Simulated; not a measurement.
# NaGaB: from a guess to a relaxed structure, part 2 of 2

Where does this trial cell of NaGaB go when cell and atoms are let free?

DFT PBE, scalar-relativistic, plane waves, PAW. Earlier steps stand in the parts before.

### 4 Full relaxation

The end of the coarse run is made exact in the group found at a tolerance of 0.06 Å and reduced to its primitive cell.

input.yaml reads:

```yaml
crystal:
  lattice:
    - [3.6391869227, 0.0, 0.0]
    - [-1.8195934614, 3.1516283242, 0.0]
    - [0.0, 0.0, 5.5504638244]
  atoms:
    - { symbol: Na, position: [0.3333333333, 0.6666666667, 0.0] }
    - { symbol: Ga, position: [0.3333333333, 0.6666666667, 0.5] }
    - { symbol: B, position: [0.6666666667, 0.3333333333, 0.5] }
basis:
  ecutwfc: 420
kpoints:
  mp_grid: { grid: [12, 12, 8] }
hamiltonian:
  xc: pbe
scf:
  occupations: { method: gaussian, width: 0.1 }
output:
  forces: true
  stress: true
  eigenvalues: true
  write_density: true
  write_potential: true
  elf: true
  volumetric_format: npy
relax:
  adjacent_minimum: "off"
  f_tol: 0.01
  max_steps: 80
  cell: { stress_tol: 0.05 }
```

Started as:

```
dft run input.yaml --threads 1 --pin off --max-ram 2560MiB --backend cpu --events-out ev --progress --plain --runs-dir out
```

Standard output (excerpt; [...] marks lines left out):

```text
Warning: RAYON_NUM_THREADS=1 ignored (pool sized by the plan → 1); use --threads N
[...]
Pseudopotentials: kind: paw
Pseudopotential: Na, paw, valence charge 9, recommended cutoff 420 eV (normal), Na.paw
Pseudopotential: Ga, paw, valence charge 13, recommended cutoff 420 eV (normal), Ga.paw
Pseudopotential: B, paw, valence charge 3, recommended cutoff 420 eV (normal), B.paw
Functional definition: PBE
[...]
Crystal: 3 atoms, lattice volume = 63.660 Å³
Basis set: ecut = 420 eV, 1231 PW (Γ), exchange–correlation on 50×50×80 points (8 copies of the dense FFT grid, shifted against one another)
Bands: 17, of which v1, the nominal top of the filled ones, is band 13 counted from 1 (12 counted from 0)
Symmetry: 12 space group operations
Space group: P-6m2 (ITA 187), of the structure as read, at distance tolerance 4.0e-5 Å
k-points: 95 of 1152 (time reversal used)
[...]
        0.000000       0.000000      -0.021798
  P = ⅓ Tr σ = -0.0058 GPa (-0.058 kbar)
--- Band table (eV; the first three rows and the last of 95) ---
  k-point 0: bands = ["-48.6463", "-20.5583", "-20.5583", "-20.5562", "-9.8139", "-9.6379", "-9.6379", "-9.6320", "-9.6320", "-4.9462", "2.0562", "4.1414", "5.7688", "5.7688", "9.5136", "11.5853", "11.5853"]
[...]
--- Relaxed structure (3 steps of the walk, 3 accepted, 1 SCFs on fresh bases) ---
  F+E_penalty+E_count = -5423.58534846 eV   max|allowed force component| = 1.789e-16 eV/Å   (the final SCF, on the basis selected at the relaxed cell)
  cell:  # Å, volume = 63.1983 Å³
    - [3.6255914417522965, 2.875966817814174e-11, -2.3798104816802718e-19]
    - [-1.812795720901055, 3.139854292286558, 1.1899052408564803e-19]
    - [-3.629671206239864e-19, -7.1391901516530075e-34, 5.551583658967727]
  atoms:
    - { symbol: Na, position: [0.3333333333333334, 0.6666666666666666, 1.3440530044573388e-34] }
    - { symbol: Ga, position: [0.3333333333333334, 0.6666666666666666, 0.5] }
    - { symbol: B, position: [0.6666666666666667, 0.3333333333333333, 0.5] }
```

Run time: 82 s. Hardware: 1 thread of Intel Xeon at 2.50GHz (Skylake/Cascade Lake), shared host; peak memory 0.46 GiB.

The steps of the relaxation:

```csv
step,E - E(step 1) (eV/cell),largest force component (eV/Å),pressure (GPa),volume (Å³)
1,0.0000,0.0000,-0.37,63.66
2,-0.0008,0.0000,-0.16,63.40
3,-0.0010,0.0000,0.00,63.20
4,-0.0009,0.0000,-0.01,63.20
```

Step 1 is the start. Step 4 repeats the geometry before it on a plane-wave basis chosen anew for that cell, so its energy need not be comparable with the rows above.

|  | before | after | change |
| --- | --- | --- | --- |
| a (Å) | 3.639 | 3.626 | -0.4 % |
| b (Å) | 3.639 | 3.626 | -0.4 % |
| c (Å) | 5.550 | 5.552 | 0.0 % |
| volume (Å³/atom) | 21.22 | 21.07 | -0.7 % |
| shortest distance (Å) | 2.101 | 2.093 | -0.4 % |
| space group (0.01 Å) | P-6m2 | P-6m2 | same |

Forces and stress were held to the start's 12 operations: a distortion of lower symmetry was not tested.

Density in a lattice plane of the grid's cell (edges 3.63 and 5.55 Å, at 0.667 of the third edge), which holds Na and Ga.

Ten even steps from '0' (0.02 e/Å³) to '9' (44.12 e/Å³):
```
0000122100000000
0000000000000000
0000000000000000
0000000000000000
0000000000000000
0000000000000000
0000000000000000
0000000000000000
0000244100000000
0000498200000000
0000244100000000
0000000000000000
0000000000000000
0000000000000000
0000000000000000
0000000000000000
0000000000000000
0000000000000000
0000122100000000
0000244200000000
```
Columns run along the first of these edges and rows up along the second, over one cell in 16 and 20 even steps from the bottom left corner. Atoms in the plane (fractional): Na at (0.33, 0.00), Ga at (0.33, 0.50).

ELF in the same plane.

Values, 12 rows by 8 columns:
```
0.02 0.21 0.58 0.57 0.40 0.03 0.07 0.10
0.12 0.04 0.08 0.11 0.04 0.08 0.19 0.20
0.35 0.35 0.28 0.26 0.33 0.37 0.31 0.30
0.48 0.37 0.28 0.27 0.33 0.47 0.45 0.44
0.56 0.30 0.14 0.10 0.25 0.46 0.59 0.58
0.58 0.27 0.03 0.19 0.17 0.44 0.64 0.63
0.56 0.30 0.14 0.10 0.25 0.46 0.59 0.58
0.48 0.37 0.28 0.27 0.33 0.47 0.45 0.44
0.35 0.35 0.28 0.26 0.33 0.37 0.31 0.30
0.12 0.04 0.08 0.11 0.04 0.08 0.19 0.20
0.02 0.21 0.58 0.57 0.40 0.03 0.07 0.10
0.02 0.44 0.43 0.26 0.58 0.05 0.03 0.06
```
Columns run along the first of these edges and rows up along the second, over one cell in 8 and 12 even steps from the bottom left corner. Atoms in the plane (fractional): Na at (0.33, 0.00), Ga at (0.33, 0.50).

Both are smooth fields of the valence electrons: close to the nuclei they are not physical.

Outside the cores ELF peaks at 0.86 on the B–Ga line, 0.7 Å from B.

### 5 Summary of results

This closing draws on all 2 parts. Changes of volume or cell count from the first structure of part 1.

```
                              quantity                                                                       value
symmetry at the end (tolerance 0.05 Å)                                                 space group P-6m2 (No. 187)
                     conventional cell  a = 3.626 Å, b = 3.626 Å, c = 5.552 Å, α = 90.00°, β = 90.00°, γ = 120.00°
                                volume                                                               21.07 Å³/atom
              energy over the elements                                                               +0.59 eV/atom
                       gap on the mesh                                                                none (metal)
```

What this shows: The space group P-6m2 (No. 187) is kept, and the volume per atom grows by 31.0 % from the first guess. The formation energy is positive, so the separate elements lie lower. No finished test with a distortion of lower symmetry is shown, so the end may be a saddle point.
